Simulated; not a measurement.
# Sn3GeO8: from a guess to a relaxed structure, part 2 of 3

Where does this trial cell of Sn3GeO8 go when cell and atoms are let free?

DFT PBE, scalar-relativistic, plane waves, PAW. The steps go on from the part before.

**3. A loose first relaxation**

Contents of input.yaml:

```yaml
crystal:
  lattice:
    - [3.96270157, 2.28786682, 3.23553228]
    - [-3.96270157, 2.28786682, 3.23553228]
    - [0.0, -4.57573364, 3.23553228]
  atoms:
    - { symbol: Sn, position: [0.5, 0.0, 0.5] }
    - { symbol: Sn, position: [0.5, 0.5, 0.0] }
    - { symbol: Sn, position: [0.0, 0.5, 0.5] }
    - { symbol: Ge, position: [0.0, 0.0, 0.0] }
    - { symbol: O, position: [0.34169999, 0.34169999, 0.34169999] }
    - { symbol: O, position: [0.15830001, 0.65830001, 0.84169999] }
    - { symbol: O, position: [0.84169999, 0.15830001, 0.65830001] }
    - { symbol: O, position: [0.65830001, 0.84169999, 0.15830001] }
    - { symbol: O, position: [0.65830001, 0.65830001, 0.65830001] }
    - { symbol: O, position: [0.84169999, 0.34169999, 0.15830001] }
    - { symbol: O, position: [0.15830001, 0.84169999, 0.34169999] }
    - { symbol: O, position: [0.34169999, 0.15830001, 0.84169999] }
basis:
  ecutwfc: 420
kpoints:
  mp_grid: { grid: [4, 4, 4] }
hamiltonian:
  xc: pbe
scf:
  occupations: { method: gaussian, width: 0.1 }
  lower_state_search: "off"
output:
  forces: true
  stress: true
  eigenvalues: true
relax:
  adjacent_minimum: "off"
  f_tol: 0.04
  max_steps: 70
  cell: { stress_tol: 0.4 }
```

Launch:

```bash
> dft run input.yaml --threads 1 --pin off --max-ram 2560MiB --backend cpu --events-out ev --progress --plain --runs-dir out
```

Output:

```text
Warning: RAYON_NUM_THREADS=1 ignored (pool sized by the plan → 1); use --threads N
Engine: dft, x86_64-unknown-linux-gnu
Pseudopotentials: kind: paw
Pseudopotential: Sn, paw, valence charge 14, recommended cutoff 420 eV (normal), Sn.paw
Pseudopotential: Ge, paw, valence charge 14, recommended cutoff 420 eV (normal), Ge.paw
Pseudopotential: O, paw, valence charge 6, recommended cutoff 420 eV (normal), O.paw
Functional definition: PBE
  parameter kappa = 0.804
  parameter beta = 0.06672455060314922
  exchange = pbe_x(kappa = kappa, mu = beta*pi^2/3)
  correlation = pbe_c(beta = beta)
Crystal: 12 atoms, lattice volume = 176.003 Å³
Basis set: ecut = 420 eV, 3407 PW (Γ), exchange–correlation on 80×80×80 points (8 copies of the dense FFT grid, shifted against one another)
Bands: 64, of which v1, the nominal top of the filled ones, is band 52 counted from 1 (51 counted from 0)
Symmetry: 6 space group operations
Space group: R-3 (ITA 148), of the structure as read, at distance tolerance 5.6e-5 Å
k-points: 14 of 64
Non-local potential: Sn, projectors of the file, l = 0: 2, l = 1: 2, l = 2: 2, l = 3: 2
Non-local potential: Ge, projectors of the file, l = 0: 2, l = 1: 2, l = 2: 3, l = 3: 1
Non-local potential: O, projectors of the file, l = 0: 2, l = 1: 2, l = 2: 1
PAW form: soft (Blöchl's): semilocal exchange-correlation on the pseudo side does not see the compensation charge
PAW one-centre angular grid: Sn, 590 points (default); XC on 64 Gauss nodes
PAW one-centre angular grid: Ge, 590 points (default); XC on 64 Gauss nodes
PAW one-centre angular grid: O, 110 points (default); XC on 64 Gauss nodes
Initial density: superposition of atomic densities (neutral atoms: chi_scale 0, normalization atom), corrected by the library's trained network
Initial wavefunctions: pseudopotential atomic-orbital guess
Functional: x = pbe(κ = 0.804, μ = 0.2195149727645171), c = pbe(β = 0.06672455060314922)
SCF iter   1: F=—  HF=-26899.275933 eV  |F-HF|=—  |Δ(HF+E_count)|=         —  Δρ=4.50e-3  dr2=3.02e-2  ethr=1.77e-3  ⟨swp⟩=5.7  Hψ=3445  notcnv=0  defer=8
preconditioner: auto → Resta (q_TF=auto, 2.499 Å⁻¹)  ε∞=3.8  [insulator: Δε(μ)=0.341 eV  Ē_g=17.050 eV  σ=0.100 eV  W_gap=0.94  n_scr=32 (ndim 8)  ℏωp=28.5 eV  f_vac=0.003  D(μ)=1.03/eV (n_scr^D=0)  ε∞_Penn≈3.8]
SCF iter   2: F=—  HF=-26899.268074 eV  |F-HF|=—  |Δ(HF+E_count)|=   7.86e-3  Δρ=2.24e-3  dr2=8.49e-3  ethr=2.90e-5  ⟨swp⟩=1.1  Hψ=1079  notcnv=0  defer=13
SCF iter   3: F=—  HF=-26899.266499 eV  |F-HF|=—  |Δ(HF+E_count)|=   1.57e-3  Δρ=4.38e-4  dr2=3.12e-4  ethr=8.16e-6  ⟨swp⟩=2.8  Hψ=1671  notcnv=0  defer=13
SCF iter   4: F=—  HF=-26899.266398 eV  |F-HF|=—  |Δ(HF+E_count)|=   1.01e-4  Δρ=1.55e-4  dr2=4.66e-5  ethr=3.00e-7  ⟨swp⟩=2.0  Hψ=1295  notcnv=0  defer=13
SCF iter   5: F=—  HF=-26899.266690 eV  |F-HF|=—  |Δ(HF+E_count)|=   2.92e-4  Δρ=6.26e-5  dr2=5.37e-6  ethr=4.48e-8  ⟨swp⟩=2.0  Hψ=1521  notcnv=0  defer=13
SCF iter   6: F=—  HF=-26899.266688 eV  |F-HF|=—  |Δ(HF+E_count)|=   1.98e-6  Δρ=2.31e-5  dr2=9.39e-7  ethr=5.17e-9  ⟨swp⟩=2.0  Hψ=1385  notcnv=0  defer=13
SCF iter   7: F=-26899.266689 eV  HF=-26899.266689 eV  |F-HF|=1.14e-9  |Δ(HF+E_count)|=   6.79e-7  Δρ=4.73e-6  dr2=3.34e-8  ethr=9.62e-11  ⟨swp⟩=9.8  Hψ=4684  notcnv=0
SCF 1 converged in 7 iterations: F = -26899.266689 eV  dr2 = 3.34e-8
relax step   1: F+E_penalty+E_count = -26899.26668862 eV  Δ(F+E_penalty+E_count) = +0.000e0 eV  max|allowed force component| = 3.865e-1 eV/Å  Δτ_max = 0.0000 Å  P = -27.250 GPa  Ω = 176.003 Å³  (7 SCF iters, dr2 threshold 1.00e-7 eV, accepted)
Crystal: 12 atoms, lattice volume = 152.038 Å³
Basis set: ecut = 420 eV, 2945 PW (Γ), exchange–correlation on 80×80×80 points (8 copies of the dense FFT grid, shifted against one another)
Initial density: handed on by an earlier stage of this run
Initial wavefunctions: those handed on with the density
iter 1 solved again at ethr=5.02e-4 eV; its pass at ethr=3.10e-3 eV (dr2=5.22e-1 eV) is discarded
SCF iter   1: F=—  HF=-26903.175804 eV  |F-HF|=—  |Δ(HF+E_count)|=         —  Δρ=2.01e-2  dr2=5.20e-1  ethr=5.02e-4  ⟨swp⟩=3.1  Hψ=3928  notcnv=0
preconditioner: auto → Resta (q_TF=auto, 2.561 Å⁻¹)  ε∞=3.8  [insulator: Δε(μ)=0.869 eV  Ē_g=18.277 eV  σ=0.100 eV  W_gap=0.94  n_scr=32 (ndim 8)  ℏωp=30.7 eV  f_vac=0.000  D(μ)=0.98/eV (n_scr^D=0)  ε∞_Penn≈3.8]
SCF iter   2: F=—  HF=-26903.065190 eV  |F-HF|=—  |Δ(HF+E_count)|=   1.11e-1  Δρ=8.26e-3  dr2=9.35e-2  ethr=5.00e-4  ⟨swp⟩=2.8  Hψ=1423  notcnv=0
SCF iter   3: F=—  HF=-26903.049694 eV  |F-HF|=—  |Δ(HF+E_count)|=   1.55e-2  Δρ=1.81e-3  dr2=3.60e-3  ethr=8.99e-5  ⟨swp⟩=2.0  Hψ=1175  notcnv=0
SCF iter   4: F=—  HF=-26903.050824 eV  |F-HF|=—  |Δ(HF+E_count)|=   1.13e-3  Δρ=2.79e-4  dr2=9.23e-5  ethr=3.46e-6  ⟨swp⟩=2.7  Hψ=1787  notcnv=0
SCF iter   5: F=—  HF=-26903.050939 eV  |F-HF|=—  |Δ(HF+E_count)|=   1.14e-4  Δρ=1.05e-4  dr2=1.45e-5  ethr=8.87e-8  ⟨swp⟩=2.0  Hψ=1520  notcnv=0
SCF iter   6: F=-26903.050927 eV  HF=-26903.050927 eV  |F-HF|=3.60e-7  |Δ(HF+E_count)|=   1.19e-5  Δρ=2.43e-5  dr2=9.12e-7  ethr=1.15e-9  ⟨swp⟩=9.4  Hψ=4942  notcnv=0
SCF 2 converged in 6 iterations: F = -26903.050927 eV  dr2 = 9.12e-7
relax step   2: F+E_penalty+E_count = -26903.05092694 eV  Δ(F+E_penalty+E_count) = -3.784e0 eV  max|allowed force component| = 7.222e-1 eV/Å  Δτ_max = 0.0215 Å  P = -19.274 GPa  Ω = 152.038 Å³  energy of the carried Pulay correction = +9.846e-2 eV  (6 SCF iters, dr2 threshold 1.20e-6 eV, accepted)
Crystal: 12 atoms, lattice volume = 131.492 Å³
Basis set: ecut = 420 eV, 2547 PW (Γ), exchange–correlation on 80×80×80 points (8 copies of the dense FFT grid, shifted against one another)
iter 1 solved again at ethr=6.93e-4 eV; its pass at ethr=3.10e-3 eV (dr2=7.20e-1 eV) is discarded
SCF iter   1: F=—  HF=-26905.143225 eV  |F-HF|=—  |Δ(HF+E_count)|=         —  Δρ=2.79e-2  dr2=7.24e-1  ethr=6.93e-4  ⟨swp⟩=2.6  Hψ=4647  notcnv=0
preconditioner: auto → Resta (q_TF=auto, 2.624 Å⁻¹)  ε∞=3.8  [insulator: Δε(μ)=0.645 eV  Ē_g=19.624 eV  σ=0.100 eV  W_gap=1.00  n_scr=32 (ndim 8)  ℏωp=33.0 eV  f_vac=0.000  D(μ)=0.00/eV (n_scr^D=0)  ε∞_Penn≈3.8]
SCF iter   2: F=—  HF=-26904.984912 eV  |F-HF|=—  |Δ(HF+E_count)|=   1.58e-1  Δρ=1.16e-2  dr2=1.27e-1  ethr=6.93e-4  ⟨swp⟩=2.5  Hψ=1394  notcnv=0
SCF iter   3: F=—  HF=-26904.965849 eV  |F-HF|=—  |Δ(HF+E_count)|=   1.91e-2  Δρ=2.57e-3  dr2=5.36e-3  ethr=1.22e-4  ⟨swp⟩=2.0  Hψ=1239  notcnv=0
SCF iter   4: F=—  HF=-26904.967295 eV  |F-HF|=—  |Δ(HF+E_count)|=   1.45e-3  Δρ=4.93e-4  dr2=2.15e-4  ethr=5.15e-6  ⟨swp⟩=2.7  Hψ=1421  notcnv=0
SCF iter   5: F=—  HF=-26904.967241 eV  |F-HF|=—  |Δ(HF+E_count)|=   5.34e-5  Δρ=2.06e-4  dr2=3.47e-5  ethr=2.07e-7  ⟨swp⟩=2.0  Hψ=1597  notcnv=0
SCF iter   6: F=—  HF=-26904.967279 eV  |F-HF|=—  |Δ(HF+E_count)|=   3.72e-5  Δρ=3.61e-5  dr2=1.52e-6  ethr=3.34e-8  ⟨swp⟩=2.0  Hψ=1624  notcnv=0
SCF iter   7: F=-26904.967280 eV  HF=-26904.967280 eV  |F-HF|=1.19e-8  |Δ(HF+E_count)|=   1.44e-6  Δρ=6.39e-6  dr2=4.69e-8  ethr=1.15e-9  ⟨swp⟩=7.9  Hψ=3618  notcnv=0
SCF 3 converged in 7 iterations: F = -26904.967280 eV  dr2 = 4.69e-8
relax step   3: F+E_penalty+E_count = -26904.96727999 eV  Δ(F+E_penalty+E_count) = -1.916e0 eV  max|allowed force component| = 4.261e-1 eV/Å  Δτ_max = 0.0886 Å  P = -0.861 GPa  Ω = 131.492 Å³  energy of the carried Pulay correction = +1.951e-1 eV  (7 SCF iters, dr2 threshold 1.20e-6 eV, accepted)
[... 11 lines left out ...]
relax step   4: F+E_penalty+E_count = -26905.04540784 eV  Δ(F+E_penalty+E_count) = -7.813e-2 eV  max|allowed force component| = 1.711e-1 eV/Å  Δτ_max = 0.1052 Å  P = +1.849 GPa  Ω = 129.558 Å³  energy of the carried Pulay correction = +2.049e-1 eV  (6 SCF iters, dr2 threshold 1.20e-6 eV, accepted)
[... 11 lines left out ...]
relax step   5: F+E_penalty+E_count = -26905.05360158 eV  Δ(F+E_penalty+E_count) = -8.194e-3 eV  max|allowed force component| = 5.137e-2 eV/Å  Δτ_max = 0.0239 Å  P = -0.143 GPa  Ω = 130.876 Å³  energy of the carried Pulay correction = +1.982e-1 eV  (6 SCF iters, dr2 threshold 1.20e-6 eV, accepted)
[... 13 lines left out ...]
relax step   6: F+E_penalty+E_count = -26905.05400798 eV  Δ(F+E_penalty+E_count) = -4.064e-4 eV  max|allowed force component| = 1.959e-2 eV/Å  Δτ_max = 0.0045 Å  P = -0.142 GPa  Ω = 130.881 Å³  energy of the carried Pulay correction = +1.982e-1 eV  (6 SCF iters, dr2 threshold 1.65e-7 eV, accepted)
[... 12 lines left out ...]
relax step   7: F+E_penalty+E_count = -26904.99186601 eV  Δ(F+E_penalty+E_count) = +6.214e-2 eV  max|allowed force component| = 2.286e-2 eV/Å  Δτ_max = 0.0000 Å  P = -0.871 GPa  Ω = 130.881 Å³  stress off target by 8.72e-1 GPa  SCF on the basis re-selected at this cell (its energy is not comparable with the rows above)  (6 SCF iters)
[... 14 lines left out ...]
relax step   8: F+E_penalty+E_count = -26904.99675895 eV  Δ(F+E_penalty+E_count) = -4.893e-3 eV  max|allowed force component| = 3.341e-3 eV/Å  Δτ_max = 0.0018 Å  P = +0.018 GPa  Ω = 130.312 Å³  energy of the carried Pulay correction = +3.253e-3 eV  (6 SCF iters, dr2 threshold 1.20e-6 eV, accepted)
iter 1 solved again at ethr=7.32e-8 eV; its pass at ethr=3.10e-3 eV (dr2=7.62e-5 eV) is discarded
SCF iter   1: F=—  HF=-26904.993902 eV  |F-HF|=—  |Δ(HF+E_count)|=         —  Δρ=3.48e-5  dr2=2.45e-7  ethr=7.32e-8  ⟨swp⟩=3.1  Hψ=5972  notcnv=0
preconditioner: auto → Resta (q_TF=auto, 2.628 Å⁻¹)  ε∞=3.9  [insulator: Δε(μ)=0.632 eV  Ē_g=19.616 eV  σ=0.100 eV  W_gap=1.00  n_scr=32 (ndim 8)  ℏωp=33.2 eV  f_vac=0.000  D(μ)=0.00/eV (n_scr^D=0)  ε∞_Penn≈3.9]
SCF iter   2: F=—  HF=-26904.994148 eV  |F-HF|=—  |Δ(HF+E_count)|=   2.46e-4  Δρ=1.68e-5  dr2=4.53e-8  ethr=2.35e-10  ⟨swp⟩=2.2  Hψ=1591  notcnv=0
iter 3 did not close the SCF: its close was put off for the readings that it lacked (scf_convergence_deferred on its scf_iter line)
SCF iter   3: F=-26904.994149 eV  HF=-26904.994149 eV  |F-HF|=4.53e-9  |Δ(HF+E_count)|=   1.16e-7  Δρ=3.24e-6  dr2=2.36e-9  ethr=4.35e-11  ⟨swp⟩=2.0  Hψ=1344  notcnv=0
iter 4 did not close the SCF: its close was put off for the readings that it lacked (scf_convergence_deferred on its scf_iter line)
SCF iter   4: F=-26904.994149 eV  HF=-26904.994149 eV  |F-HF|=0.00e0  |Δ(HF+E_count)|=   4.96e-9  Δρ=2.00e-7  dr2=3.71e-11  ethr=2.27e-12  ⟨swp⟩=2.0  Hψ=1344  notcnv=0
iter 5 did not close the SCF: its close was put off for the readings that it lacked (scf_convergence_deferred on its scf_iter line)
SCF iter   5: F=-26904.994149 eV  HF=-26904.994149 eV  |F-HF|=1.09e-11  |Δ(HF+E_count)|=  1.09e-11  Δρ=8.57e-8  dr2=8.01e-12  ethr=1.00e-12  ⟨swp⟩=2.0  Hψ=933  notcnv=0
iter 6 did not close the SCF: its close was put off for the readings that it lacked (scf_convergence_deferred on its scf_iter line)
SCF iter   6: F=-26904.994149 eV  HF=-26904.994149 eV  |F-HF|=1.09e-11  |Δ(HF+E_count)|=  3.64e-12  Δρ=3.60e-8  dr2=1.82e-12  ethr=1.00e-12  ⟨swp⟩=1.0  Hψ=896  notcnv=0
SCF iter   7: F=-26904.994149 eV  HF=-26904.994149 eV  |F-HF|=1.09e-11  |Δ(HF+E_count)|=  7.28e-12  Δρ=1.01e-8  dr2=1.00e-13  ethr=1.00e-12  ⟨swp⟩=1.9  Hψ=2072  notcnv=0
SCF 9 converged in 7 iterations: F = -26904.994149 eV  dr2 = 1.00e-13
relax step   9: F+E_penalty+E_count = -26904.99414851 eV  Δ(F+E_penalty+E_count) = +2.610e-3 eV  max|allowed force component| = 3.352e-3 eV/Å  Δτ_max = 0.0000 Å  P = -0.011 GPa  Ω = 130.312 Å³  stress off target by 2.80e-2 GPa  SCF on the basis re-selected at this cell (its energy is not comparable with the rows above)  (7 SCF iters)
basis re-selected at this cell: Δ(F+E_penalty+E_count) = +2.610e-3 eV, ΔP = -0.028 GPa vs the last step (what re-selecting the basis moved, of the pressure what is left beyond the Pulay correction that the steps carried, after the strain that the cell walked since its last selection, with what the two solves' SCF thresholds leave and, on support functions, any second-order correction that the steps lacked; it is no measure of the basis error at this ecutwfc). This SCF's stress stands 2.80e-2 GPa from its target on what of the cell is left free (relax.cell.stress_tol is 4.00e-1 GPa) and its largest allowed force component is 3.35e-3 eV/Å (relax.f_tol is 4.00e-2 eV/Å): within both
SCF converged after 7 iterations
Free energy (F): -26904.994149 eV
Harris-Foulkes:  -26904.994149 eV  (|F-HF|=1.09e-11)
Internal energy: -26904.994148 eV  (E = F + TS)
E sigma→0 (E₀):  -26904.994148 eV
Entropy (-TS):   -0.000000 eV (-0.000 meV/atom)
Fermi energy:    10.667633 eV
--- Per-component energies (eV) ---
  E_band       = -185.566658
  E_kinetic    = 2081.292505
  E_local      = -6332.168793  (includes V_loc(G=0)·N_el)
  E_nonlocal   = 721.415844
  E_hartree    = 3083.650884
  E_xc         = -1802.712576
  E_vxc        = -1095.705714  (∫ρ·V_xc dr)
  E_paw        = -15734.161918  (= ΣΔE_a)
  E_vpaw       = -1727.722471  (= ΣTr[D̂ρ^β])
  E_aug_tail   = 0.020214  (compensation charges beyond the density's cutoff)
  E_ewald      = -8922.330309
  E_smearing   = -0.000000  (= −TS)
  E_closure    = 0.000000  (closes the sum)
  Σ components = -26904.994149   (vs F -26904.994149, Δ=0.00e0)
--- Forces (eV/Å), atoms counted from 1 ---
  atom   1  Sn    -0.00000000     0.00000000    -0.00000000
  atom   2  Sn     0.00000000    -0.00000000     0.00000000
  atom   3  Sn    -0.00000000     0.00000000    -0.00000000
  atom   4  Ge    -0.00000000     0.00000000     0.00000000
  atom   5  O     -0.00000000    -0.00000000    -0.00053352
  atom   6  O     -0.00086053    -0.00068779    -0.00335221
  atom   7  O      0.00102591    -0.00040135    -0.00335221
  atom   8  O     -0.00016538     0.00108913    -0.00335221
  atom   9  O      0.00000000     0.00000000     0.00053352
  atom  10  O      0.00086053     0.00068779     0.00335221
  atom  11  O     -0.00102591     0.00040135     0.00335221
  atom  12  O      0.00016538    -0.00108913     0.00335221
  max |Σ_I F_I| component: 1.43e-17 eV/Å
--- Stress (GPa, compression-positive) ---
       -0.001812      -0.000000       0.000000
        0.000000      -0.001812      -0.000000
        0.000000      -0.000000      -0.027957
  P = ⅓ Tr σ = -0.0105 GPa (-0.105 kbar)
--- Band table (eV; the first three rows and the last of 14) ---
  k-point 0: bands = ["-13.4406", "-13.4406", "-13.3190", "-13.2670", "-13.2670", "-10.8857", "-10.3040", "-10.3040", "-9.9536", "-9.9536", "-9.9213", "-9.8547", "-9.8529", "-9.8529", "-9.8029", "-9.7790", "-9.7790", "-9.7185", "-9.7134", "-9.7134", "-8.7885", "-7.1956", "-6.8690", "-6.8690", "-5.8903", "-5.4383", "-5.3374", "-5.3374", "2.3612", "3.0980", "3.0980", "4.7420", "4.7420", "5.1683", "5.3261", "5.3261", "7.2861", "7.7047", "7.7047", "7.9826", "8.2224", "8.2224", "8.5380", "8.9365", "9.0843", "9.0843", "9.5575", "9.5575", "10.0487", "10.1359", "10.3202", "10.3202", "10.9706", "15.8754", "15.8754", "16.4380", "17.6528", "17.6528", "18.1746", "18.7148", "18.7148", "19.0851", "19.4841", "22.0533"]
  k-point 1: bands = ["-13.4398", "-13.4387", "-13.3188", "-13.2670", "-13.2668", "-10.7945", "-10.3131", "-10.2545", "-10.0802", "-9.9747", "-9.9401", "-9.8723", "-9.8628", "-9.8448", "-9.8121", "-9.7843", "-9.7789", "-9.7361", "-9.7294", "-9.7168", "-8.6043", "-7.3650", "-6.8021", "-6.6434", "-5.9484", "-5.5463", "-5.4416", "-5.3883", "2.2022", "2.8780", "3.5010", "4.9002", "5.0546", "5.2083", "5.5153", "5.9293", "7.0389", "7.1243", "7.1859", "7.9196", "8.1664", "8.2709", "8.6029", "8.6973", "9.0660", "9.2390", "9.4455", "9.5120", "9.7527", "10.1110", "10.2272", "10.3140", "12.3414", "15.2479", "15.4020", "15.8710", "17.7518", "18.1839", "18.7775", "18.9419", "19.0473", "19.1675", "19.6111", "21.2809"]
  k-point 2: bands = ["-13.4389", "-13.4368", "-13.3187", "-13.2669", "-13.2666", "-10.6444", "-10.3343", "-10.2802", "-10.1231", "-10.1052", "-9.9355", "-9.8816", "-9.8715", "-9.8363", "-9.8050", "-9.7774", "-9.7711", "-9.7624", "-9.7462", "-9.7185", "-8.1566", "-7.9558", "-6.4222", "-6.1706", "-6.1079", "-6.0446", "-5.4871", "-5.4153", "2.0131", "2.6987", "4.7260", "4.7444", "5.0936", "5.1279", "6.0673", "6.1212", "6.6155", "6.6235", "7.1535", "7.1787", "8.2726", "8.4752", "8.6468", "8.7836", "8.8908", "9.0904", "9.4876", "9.5295", "9.7598", "9.9221", "10.2657", "10.3385", "13.9808", "14.0891", "15.0214", "15.3347", "17.6929", "18.3513", "18.9269", "19.2118", "19.6488", "20.1214", "20.2252", "20.2597"]
  k-point 13: bands = ["-13.4400", "-13.4400", "-13.3190", "-13.2667", "-13.2667", "-10.7933", "-10.4499", "-10.1740", "-10.1740", "-9.9379", "-9.9379", "-9.8665", "-9.8633", "-9.8633", "-9.7672", "-9.7672", "-9.7602", "-9.7377", "-9.7377", "-9.7319", "-7.3687", "-6.8628", "-6.8628", "-6.7923", "-6.5239", "-6.0717", "-6.0717", "-6.0291", "3.5470", "3.8505", "3.8505", "4.4173", "5.8815", "6.0255", "6.0255", "6.1533", "6.1533", "6.3656", "6.9423", "6.9423", "8.5506", "8.6607", "8.6607", "8.7404", "8.8603", "8.8603", "8.9749", "8.9749", "9.6315", "9.6315", "9.6711", "9.7639", "14.7244", "15.3793", "15.3793", "15.7222", "17.5253", "17.6425", "17.6425", "18.2241", "20.8150", "21.3544", "21.3544", "21.9000"]
--- Relaxed structure (7 steps of the walk, 7 accepted, 2 SCFs on fresh bases) ---
  F+E_penalty+E_count = -26904.99414851 eV   max|allowed force component| = 3.352e-3 eV/Å   (the final SCF, on the basis selected at the relaxed cell)
  cell:  # Å, volume = 130.3119 Å³
    - [3.548194046943285, 2.048550788139733, 2.987986623610857]
    - [-3.548194046943285, 2.048550788139733, 2.987986623610857]
    - [8.137115092730715e-17, -4.097101576279466, 2.987986623610857]
  atoms:
    - { symbol: Sn, position: [0.5, 5.551115123125783e-17, 0.5] }
    - { symbol: Sn, position: [0.5, 0.5, 5.551115123125783e-17] }
    - { symbol: Sn, position: [5.551115123125783e-17, 0.5, 0.5] }
    - { symbol: Ge, position: [-3.2222367876189276e-20, -1.5377565519022859e-19, 4.916863958759041e-20] }
    - { symbol: O, position: [0.35161677603951613, 0.35161677603951613, 0.35161677603951613] }
    - { symbol: O, position: [0.1494313547341226, 0.682308681713839, 0.8382652657320161] }
    - { symbol: O, position: [0.8382652657320162, 0.1494313547341226, 0.6823086817138391] }
    - { symbol: O, position: [0.6823086817138391, 0.838265265732016, 0.14943135473412256] }
    - { symbol: O, position: [0.648383223960484, 0.648383223960484, 0.648383223960484] }
    - { symbol: O, position: [0.8505686452658773, 0.31769131828616093, 0.1617347342679838] }
    - { symbol: O, position: [0.1617347342679838, 0.8505686452658774, 0.3176913182861609] }
    - { symbol: O, position: [0.31769131828616093, 0.1617347342679838, 0.8505686452658774] }
```

Wall time 1.8 min (1 thread of Intel Xeon at 2.70GHz, shared host); peak memory 0.53 GiB.

The steps of the relaxation:

```
step  E - E(step 1) (eV/cell)  largest force component (eV/Å)  pressure (GPa)  volume (Å³)
   1                   0.0000                          0.3865          -27.25       176.00
   2                  -3.7842                          0.7222          -19.27       152.04
   3                  -5.7006                          0.4261           -0.86       131.49
   4                  -5.7787                          0.1711            1.85       129.56
   5                  -5.7869                          0.0514           -0.14       130.88
   6                  -5.7873                          0.0196           -0.14       130.88
   7                  -5.7252                          0.0229           -0.87       130.88
   8                  -5.7301                          0.0033            0.02       130.31
   9                  -5.7275                          0.0034           -0.01       130.31
```

Step 1 is the start. Steps 7, 9 each repeat the geometry before them on a plane-wave basis chosen anew, so the energy can jump there without any move.

Lengths and angles in the start's conventional setting:

|  | before | after | change |
| --- | --- | --- | --- |
| a (Å) | 7.925 | 7.096 | -10.5 % |
| b (Å) | 7.925 | 7.096 | -10.5 % |
| c (Å) | 9.707 | 8.964 | -7.7 % |
| volume (Å³/atom) | 14.67 | 10.86 | -26.0 % |
| shortest distance (Å) | 2.289 | 1.955 | -14.6 % |
| space group (0.01 Å) | R-3 | R-3 | same |

Forces and stress were held to the start's 6 operations: a distortion of lower symmetry was not tested.

[end of part 2 of 3]
